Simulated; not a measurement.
# Cs2Au: a trial structure relaxed

Aim: relax Cs2Au from this start, Cu2Sb type (P4/nmm, No. 129), and see where it ends.

Method: DFT PBE, scalar-relativistic, plane waves, PAW.

## Step 1: Starting point

The structure is tetragonal, space group P4/nmm (No. 129). The conventional cell has a = 5.099 Å, b = 5.099 Å, c = 7.780 Å, α = 90.00°, β = 90.00°, γ = 90.00°. Cs (site symmetry -4m2) has 8 Cs at 3.30 to 3.61 Å and 4 Au at 3.46 Å as nearest neighbours. Cs (site symmetry 4mm) has 4 Cs at 3.30 Å and 5 Au at 3.35 to 3.61 Å as nearest neighbours. Au (site symmetry 4mm) has 9 Cs at 3.35 to 3.61 Å as nearest neighbours.

As a file:

```cif
data_structure
_symmetry_space_group_name_H-M 'P 1'
_symmetry_Int_Tables_number 1
_cell_length_a 5.0990
_cell_length_b 5.0990
_cell_length_c 7.7801
_cell_angle_alpha 90.000
_cell_angle_beta 90.000
_cell_angle_gamma 90.000
_cell_volume 202.28
loop_
_atom_site_label
_atom_site_type_symbol
_atom_site_fract_x
_atom_site_fract_y
_atom_site_fract_z
_atom_site_occupancy
Cs1 Cs 0.00000 0.00000 0.00000 1
Cs2 Cs 0.50000 0.50000 0.00000 1
Cs3 Cs 0.00000 0.50000 0.27000 1
Cs4 Cs 0.50000 0.00000 0.73000 1
Au1 Au 0.00000 0.50000 0.70000 1
Au2 Au 0.50000 0.00000 0.30000 1
```

## Step 2: Quick check of gap, pressure and forces

input.yaml reads:

```yaml
crystal:
  lattice:
    - [5.0989988764, 0.0, 0.0]
    - [0.0, 5.0989988764, 0.0]
    - [0.0, 0.0, 7.7800606604]
  atoms:
    - { symbol: Cs, position: [0.0, 0.0, 0.0] }
    - { symbol: Cs, position: [0.5, 0.5, 0.0] }
    - { symbol: Cs, position: [0.0, 0.5, 0.27] }
    - { symbol: Cs, position: [0.5, 0.0, 0.73] }
    - { symbol: Au, position: [0.0, 0.5, 0.7] }
    - { symbol: Au, position: [0.5, 0.0, 0.3] }
basis:
  ecutwfc: 420
kpoints:
  mp_grid: { grid: [4, 4, 4] }
hamiltonian:
  xc: pbe
scf:
  occupations: { method: gaussian, width: 0.1 }
  lower_state_search: "off"
output:
  forces: true
  stress: true
  eigenvalues: true
```

The run is started by

```console
> dft run input.yaml --threads 1 --pin off --max-ram 2560MiB --backend cpu --events-out ev --progress --plain --runs-dir out
```

The program printed, cut to the lines that bear on the results:

```text
Warning: RAYON_NUM_THREADS=1 ignored (pool sized by the plan → 1); use --threads N
[...]
Pseudopotentials: kind: paw
Pseudopotential: Cs, paw, valence charge 9, recommended cutoff 420 eV (normal), Cs.paw
Pseudopotential: Au, paw, valence charge 19, recommended cutoff 420 eV (normal), Au.paw
Functional definition: PBE
[...]
Crystal: 6 atoms, lattice volume = 202.280 Å³
Basis set: ecut = 420 eV, 3987 PW (Γ), exchange–correlation on 72×72×108 points (8 copies of the dense FFT grid, shifted against one another)
Bands: 45, of which v1, the nominal top of the filled ones, is band 37 counted from 1 (36 counted from 0)
Symmetry: 16 space group operations
Space group: P4/nmm (ITA 129), of the structure as read, at distance tolerance 5.9e-5 Å
[...]
SCF converged after 10 iterations
Free energy (F): -48979.046630 eV
[...]
E sigma→0 (E₀):  -48979.030446 eV
Entropy (-TS):   -0.032368 eV (-5.395 meV/atom)
Fermi energy:    10.926389 eV
[...]
--- Forces (eV/Å), atoms counted from 1 ---
  atom   1  Cs    -0.00000000     0.00000000     0.00000000
  atom   2  Cs    -0.00000000     0.00000000     0.00000000
  atom   3  Cs     0.00000000     0.00000000     2.45304532
  atom   4  Cs     0.00000000     0.00000000    -2.45304532
  atom   5  Au     0.00000000     0.00000000     0.21845014
  atom   6  Au     0.00000000     0.00000000    -0.21845014
[...]
--- Stress (GPa, compression-positive) ---
        8.520626       0.000000       0.000000
        0.000000       8.520626       0.000000
        0.000000       0.000000       9.985623
  P = ⅓ Tr σ = 9.0090 GPa (90.090 kbar)
--- Band table (eV; the first three rows and the last of 18) ---
[...]
```

Wall time 14 s (1 thread of Arm Neoverse V1, shared host); peak memory 0.47 GiB.

Read-out: pressure 9.0 GPa, largest force 2.45 eV/Å, gap on this mesh none (metal). With stress or forces this large, a rough relaxation on a coarse mesh goes ahead of the careful one.

(Continued in part 2 of 3.)
